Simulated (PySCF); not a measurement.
**W(OH)₂: singlet, from a PBE0 minimum start**

Where does singlet W(OH)₂ go from a PBE0 minimum start, is the end point a minimum, and what are its modes, charges and moments?

Computed with PySCF 2.14.0. Level: PBE0, basis W def2-SVP with ECP60, O def2-SVP, H def2-SVP, scalar-relativistic core potentials, no spin–orbit coupling, density fitting.

### 1 The starting structure

5 atoms, charge 0, spin multiplicity 1.

Bond lengths: W1–O2 1.827 Å, W1–O3 1.827 Å, O2–H4 0.957 Å, O3–H5 0.957 Å. Angles: O2–W1–O3 178.2°, W1–O2–H4 177.6°, W1–O3–H5 177.6°.

```xyz
5
charge 0 multiplicity 1
W     0.0000    0.0000    0.0049
O    -1.8271    0.0000   -0.0233
O     1.8271    0.0000   -0.0233
H    -2.7822    0.0000   -0.0781
H     2.7822    0.0000   -0.0781
```

### 2 The SCF at the typed geometry

The steps below are one call of a driver around PySCF. For each, scf.py gives the equivalent set-up of the SCF; relaxations use the driver's own optimiser. After this first run the driver tries any further starts and a stability analysis.

Contents of scf.py:

```python
from pyscf import gto, scf, dft
mol = gto.M(atom='''
W      0.000000    -0.000000     0.004920
O     -1.827100     0.000000    -0.023340
O      1.827100    -0.000000    -0.023340
H     -2.782230    -0.000000    -0.078110
H      2.782230     0.000000    -0.078110''',
    basis={'W': 'def2-SVP', 'O': 'def2-SVP', 'H': 'def2-SVP'},
    ecp={'W': 'def2-SVP'},
    charge=0, spin=0)
mf = dft.RKS(mol, xc='PBE0')
mf.grids.atom_grid = (50, 194)
aux = {'W': 'def2-universal-JKFIT', 'O': 'def2-universal-JKFIT', 'H': 'def2-universal-JKFIT'}
mf = mf.density_fit(auxbasis=aux)
mf.conv_tol = 1e-08
mf.diis_space = 10
mf.max_cycle = 60
mf.init_guess = 'minao'
mf.verbose = 4
mf.kernel()
```

On the command line:

```bash
$ OMP_NUM_THREADS=2 python axn.py task.json out
```

Log:

```text
init E= -206.240949980317
  HOMO = -0.377856228944023  LUMO = -0.367369336712757  gap/eV = 0.28536
cycle= 1 E= -218.109377648807  delta_E= -11.9  |g|= 1.01  |ddm|= 7.29
cycle= 2 E= -217.865872513142  delta_E= 0.244  |g|= 1.55  |ddm|= 3.31
  HOMO = -0.150990495557793  LUMO = -0.130726763349681  gap/eV = 0.55140
cycle= 3 E= -218.402967370722  delta_E= -0.537  |g|= 0.146  |ddm|= 1.94
  HOMO = -0.215140233594199  LUMO = -0.12633967406931  gap/eV = 2.41639
cycle= 4 E= -218.401236893749  delta_E= 0.00173  |g|= 0.196  |ddm|= 0.671
  HOMO = -0.189728781441463  LUMO = -0.0904216779504843  gap/eV = 2.70228
cycle= 5 E= -218.410308676415  delta_E= -0.00907  |g|= 0.0275  |ddm|= 0.235
  HOMO = -0.19164941720828  LUMO = -0.0886350744565227  gap/eV = 2.80316
cycle= 6 E= -218.410536948084  delta_E= -0.000228  |g|= 0.00269  |ddm|= 0.0696
  HOMO = -0.191825698275677  LUMO = -0.0880872572651015  gap/eV = 2.82287
cycle= 7 E= -218.410539630633  delta_E= -2.68e-06  |g|= 0.00119  |ddm|= 0.014
  HOMO = -0.191651116738604  LUMO = -0.0880267764393956  gap/eV = 2.81976
cycle= 8 E= -218.410539983894  delta_E= -3.53e-07  |g|= 0.00044  |ddm|= 0.00137
  HOMO = -0.191557074418919  LUMO = -0.0880076963292176  gap/eV = 2.81772
cycle= 9 E= -218.410540040665  delta_E= -5.68e-08  |g|= 3.53e-05  |ddm|= 0.000647
  HOMO = -0.191544972408168  LUMO = -0.088004696173531  gap/eV = 2.81747
cycle= 10 E= -218.410540041147  delta_E= -4.82e-10  |g|= 5.54e-06  |ddm|= 8.92e-05
  HOMO = -0.191548223787122  LUMO = -0.0880071880024182  gap/eV = 2.81750
Extra cycle  E= -218.410540041136  delta_E= 1.13e-11  |g|= 8.96e-06  |ddm|= 2.28e-05
converged SCF energy = -218.410540041136
```

This step, with its further starts and checks, needed 3.4 s of wall time on 2 threads of Arm Neoverse N1, shared host.

The test of internal stability found no lower closed-shell solution.

### 3 PBE0 minimum start, singlet: relaxation

The program finds C2v symmetry in the start, which this walk keeps.

scf.py: that of step 2 with these lines changed.

```diff
@@ -3,5 +3,5 @@
-W      0.000000    -0.000000     0.004920
-O     -1.827100     0.000000    -0.023340
-O      1.827100    -0.000000    -0.023340
-H     -2.782230    -0.000000    -0.078110
-H      2.782230     0.000000    -0.078110''',
+W      0.000000     0.000000     0.004916
+O     -1.827100     0.000000    -0.023344
+O      1.827100     0.000000    -0.023344
+H     -2.782230     0.000000    -0.078114
+H      2.782230     0.000000    -0.078114''',
@@ -18 +17,0 @@
-mf.init_guess = 'minao'
```

Steps of the walk:

```tsv
step	energy (Eh)	change (kJ/mol)	largest symmetric gradient (Eh/bohr)
0	-218.410540	0.00	0.00007
```

The walk took 1.9 s.

End point (C2v, 0 steps, 0.0 kJ/mol gained): O–H 0.957 Å (×2), W–O 1.827 Å (×2); H–O–W 177.6° (×2), O–W–O 178.2°.

### 4 Is it a minimum? Harmonic modes

The point is checked on the finer grid, and tightened if its gradient asks for it. The Hessian and the dipole derivatives come from central differences of analytic gradients, with steps of 0.02 bohr.

scf.py: that of step 3 with these lines changed.

```diff
@@ -3,5 +3,5 @@
-W      0.000000     0.000000     0.004916
-O     -1.827100     0.000000    -0.023344
-O      1.827100     0.000000    -0.023344
-H     -2.782230     0.000000    -0.078114
-H      2.782230     0.000000    -0.078114''',
+W      0.000000     0.000000     0.000000
+O     -1.827368     0.000000    -0.000000
+O      1.827368    -0.000000     0.000000
+H     -2.784111    -0.000000    -0.000000
+H      2.784111     0.000000     0.000000''',
@@ -12 +12 @@
-mf.grids.atom_grid = (50, 194)
+mf.grids.atom_grid = (75, 302)
@@ -15 +15 @@
-mf.conv_tol = 1e-08
+mf.conv_tol = 1e-10
```

The driver hands on the density of the step before, so the log starts near convergence.

SCF at the final geometry:

```text
init E= -218.410495454825
  HOMO = -0.191573805265392  LUMO = -0.0880205564622365  gap/eV = 2.81783
cycle= 1 E= -218.410495454824  delta_E= 1.25e-12  |g|= 2.55e-06  |ddm|= 2.35e-06
  HOMO = -0.191573984045908  LUMO = -0.0880207245778379  gap/eV = 2.81783
Extra cycle  E= -218.41049545482  delta_E= 3.75e-12  |g|= 4.83e-06  |ddm|= 4.66e-06
converged SCF energy = -218.41049545482
```

The whole step took 43 s.

Geometry: D∞h; O–H 0.957 Å (×2), W–O 1.827 Å (×2); H–O–W 180.0° (×2), O–W–O 180.0°.

Modes, for the most abundant isotopes:

```tsv
symmetry	ω (cm⁻¹)	IR (km/mol)
πu	37	95.8
πu	522	258
πg	544	0.0
σu+	774	218
σg+	824	0.0
σu+	4008	789
σg+	4013	0.0
```

No imaginary mode, so this is a minimum.

Constants and moments:

```
Dipole moment                                                   : 0.00 D
Highest occupied level                                          : -5.21 eV
Lowest empty level                                              : -2.40 eV
Rotational constants                                            : 0.1377 cm⁻¹
Zero-point energy                                               : 70.7 kJ/mol
Principal polarisabilities                                      : 59.4, 59.4, 59.6 bohr³
Atomisation energy without zero-point energy                    : 1734 kJ/mol
Principal traceless quadrupole moments about the centre of mass : -9.19, -9.19, 18.39 D Å
Entropy at 298.15 K and 1 bar                                   : 296.3 J/(mol K)
Heat capacity Cp at 298.15 K                                    : 70.8 J/(mol K)
Enthalpy at 298.15 K above 0 K                                  : 15.73 kJ/mol
Rotational symmetry number                                      : 2
```

Populations by atom (charges in e):

```tsv
atom	Mulliken	Löwdin	polar tensor	Mayer order to W1
W1	0.38	-0.08	0.63	–
O2,3	-0.41	-0.07	-0.70	1.25
H4,5	0.22	0.12	0.38	0.03
```

Mulliken populations on W1 (outside its core potential): s 3.47, p 6.21, d 3.84, f 0.09.

### 5 A spin-polarised start

A stability analysis found the closed shell of the lowest minimum unstable towards spin polarisation, so the unrestricted solution is followed.

The program finds D∞h symmetry in the start, which may break. Threshold on the gradient: 0.0003 Eh/bohr, with a further test on the energy change.

scf.py: that of step 4 with these lines changed.

```diff
@@ -4,3 +4,3 @@
-O     -1.827368     0.000000    -0.000000
-O      1.827368    -0.000000     0.000000
-H     -2.784111    -0.000000    -0.000000
+O     -1.827368     0.000000     0.000000
+O      1.827368     0.000000     0.000000
+H     -2.784111     0.000000     0.000000
@@ -11,2 +11,2 @@
-mf = dft.RKS(mol, xc='PBE0')
-mf.grids.atom_grid = (75, 302)
+mf = dft.UKS(mol, xc='PBE0')
+mf.grids.atom_grid = (50, 194)
@@ -15 +15 @@
-mf.conv_tol = 1e-10
+mf.conv_tol = 1e-08
```

Steps of the walk:

```tsv
step	energy (Eh)	change (kJ/mol)	largest gradient (Eh/bohr)
0	-218.435444	0.00	0.00099
1	-218.435446	-0.01	0.00026
```

The walk took 5 s.

Positions (Å) and forces (eV/Å) along the way:

```
step 0
W    0.000   0.000   0.000   0.000   0.000   0.000
O   -1.827   0.000   0.000  -0.051   0.000   0.000
O    1.827   0.000   0.000   0.051   0.000   0.000
H   -2.784   0.000   0.000   0.005   0.000   0.000
H    2.784   0.000   0.000  -0.005   0.000   0.000
step 1
W    0.000   0.000   0.000   0.000   0.000   0.000
O   -1.829   0.000   0.000   0.013   0.000   0.000
O    1.829   0.000   0.000  -0.013   0.000   0.000
H   -2.785   0.000   0.000  -0.006   0.000   0.000
H    2.785   0.000   0.000   0.006   0.000   0.000
```

End point (D∞h, 1 steps, 0.0 kJ/mol gained): O–H 0.957 Å (×2), W–O 1.829 Å (×2); H–O–W 180.0° (×2), O–W–O 180.0°.

### 6 Frequencies

As before: finer grid, then central differences.

scf.py: that of step 5 with these lines changed.

```diff
@@ -3,5 +3,5 @@
-W      0.000000     0.000000     0.000000
-O     -1.827368     0.000000     0.000000
-O      1.827368     0.000000     0.000000
-H     -2.784111     0.000000     0.000000
-H      2.784111     0.000000     0.000000''',
+W     -0.000000    -0.000000     0.000000
+O     -1.828394     0.000000    -0.000000
+O      1.828394    -0.000000     0.000000
+H     -2.785023     0.000000    -0.000000
+H      2.785023    -0.000000     0.000000''',
@@ -12 +12 @@
-mf.grids.atom_grid = (50, 194)
+mf.grids.atom_grid = (75, 302)
@@ -15 +15 @@
-mf.conv_tol = 1e-08
+mf.conv_tol = 1e-10
```

Log of the central SCF (cycles and frontier levels):

```text
init E= -218.43539291837
[... the frontier-level lines of each cycle are left out ...]
cycle= 1 E= -218.435392918323  delta_E= 4.7e-11  |g|= 1.32e-05  |ddm|= 1.39e-05
cycle= 2 E= -218.435392918117  delta_E= 2.05e-10  |g|= 2.6e-05  |ddm|= 2.88e-05
cycle= 3 E= -218.435392918396  delta_E= -2.78e-10  |g|= 7.69e-07  |ddm|= 2e-05
cycle= 4 E= -218.435392918398  delta_E= -1.82e-12  |g|= 5.79e-07  |ddm|= 2.02e-06
Extra cycle  E= -218.435392918401  delta_E= -3.52e-12  |g|= 5.79e-07  |ddm|= 3.84e-06
converged SCF energy = -218.435392918401  <S^2> = 1.000844  2S+1 = 2.2368228
```

The whole step needed 56 s of wall time on 2 threads of Arm Neoverse N1, shared host.

Geometry: D∞h; O–H 0.957 Å (×2), W–O 1.828 Å (×2); H–O–W 180.0° (×2), O–W–O 180.0°.

Modes, for the most abundant isotopes:

```tsv
ω (cm⁻¹)	IR (km/mol)
53	47.3
53	47.3
520	130
520	130
543	0.0
543	0.0
772	218
823	0.0
4009	783
4015	0.0
```

Every mode is real; the point is a minimum.

Here the density breaks the symmetry of the frame, and no labels are given; pairs that should be degenerate can split.

Properties at this point:

```
Dipole moment                                                   : 0.00 D
Highest occupied level                                          : -5.46 eV
Lowest empty level                                              : -1.69 eV
Rotational constants                                            : 0.1375 cm⁻¹
Zero-point energy                                               : 70.9 kJ/mol
Principal polarisabilities                                      : 59.2, 59.2, 59.7 bohr³
Atomisation energy without zero-point energy                    : 1799 kJ/mol
Principal traceless quadrupole moments about the centre of mass : -9.08, -9.08, 18.17 D Å
Entropy at 298.15 K and 1 bar                                   : 290.3 J/(mol K)
Heat capacity Cp at 298.15 K                                    : 70.9 J/(mol K)
Enthalpy at 298.15 K above 0 K                                  : 15.57 kJ/mol
Rotational symmetry number                                      : 2
Spin squared ⟨S²⟩                                               : 1.001
```

Charges (e) and bond orders:

```tsv
atom	Mulliken	Löwdin	polar tensor	spin (Mulliken)	Mayer order to W1
W1	0.39	-0.08	0.64	0.00	–
O2,3	-0.41	-0.08	-0.70	0.00	1.25
H4,5	0.21	0.12	0.38	0.00	0.03
```

Mulliken populations on W1 (outside its core potential): s 3.47, p 6.21, d 3.83, f 0.09.

### 7 The points found, side by side

| spin | group | bonds | imaginary modes (cm⁻¹) | ΔE (kJ/mol) | with zero-point energy |
| --- | --- | --- | --- | --- | --- |
| broken-symmetry (Ms = 0) | D∞h (density of lower symmetry) | O–H 0.957 Å (×2), W–O 1.828 Å (×2) | none | 0.0 | 0.0 |
| singlet | D∞h | O–H 0.957 Å (×2), W–O 1.827 Å (×2) | none | 65.4 | 65.2 |

### 8 Outcome

| quantity | value |
| --- | --- |
| minimum | broken-symmetry (Ms = 0), D∞h |
| geometry | O–H 0.957 Å (×2), W–O 1.828 Å (×2); H–O–W 180.0° (×2), O–W–O 180.0° |
| wavenumbers (cm⁻¹) | 53, 53, 520, 520, 543, 543, 772, 823, 4009, 4015 |
| dipole moment | 0.00 D |
| highest occupied, lowest empty level (either spin) | -5.46, -1.69 eV |
| polar-tensor charge of W1 | +0.64 e |
| zero-point energy | 70.9 kJ/mol |
| entropy at 298.15 K | 290.3 J/(mol K) |
| atomisation energy (no zero-point energy) | 1799 kJ/mol |
| ⟨S²⟩ | 1.001 |

What this shows: The PBE0 minimum start (C2v) ends in a minimum of D∞h symmetry. The determinant is spin-contaminated (⟨S²⟩ = 1.00 against 0.00), so it is no pure spin state. In the infrared the band at 4009 cm⁻¹ leads. W1 has a polar-tensor charge of +0.6 e (a dipole derivative, not a static charge), yet symmetry cancels the bond dipoles. Only this shape and spin were tried, so other structures or states may lie lower. The determinant is spin-contaminated (⟨S²⟩ = 1.00, pure value 0.00). The SCF density has lower symmetry than the nuclear frame. Spin–orbit coupling, left out here, can matter for elements this heavy.

The search up to here took 1.9 min.
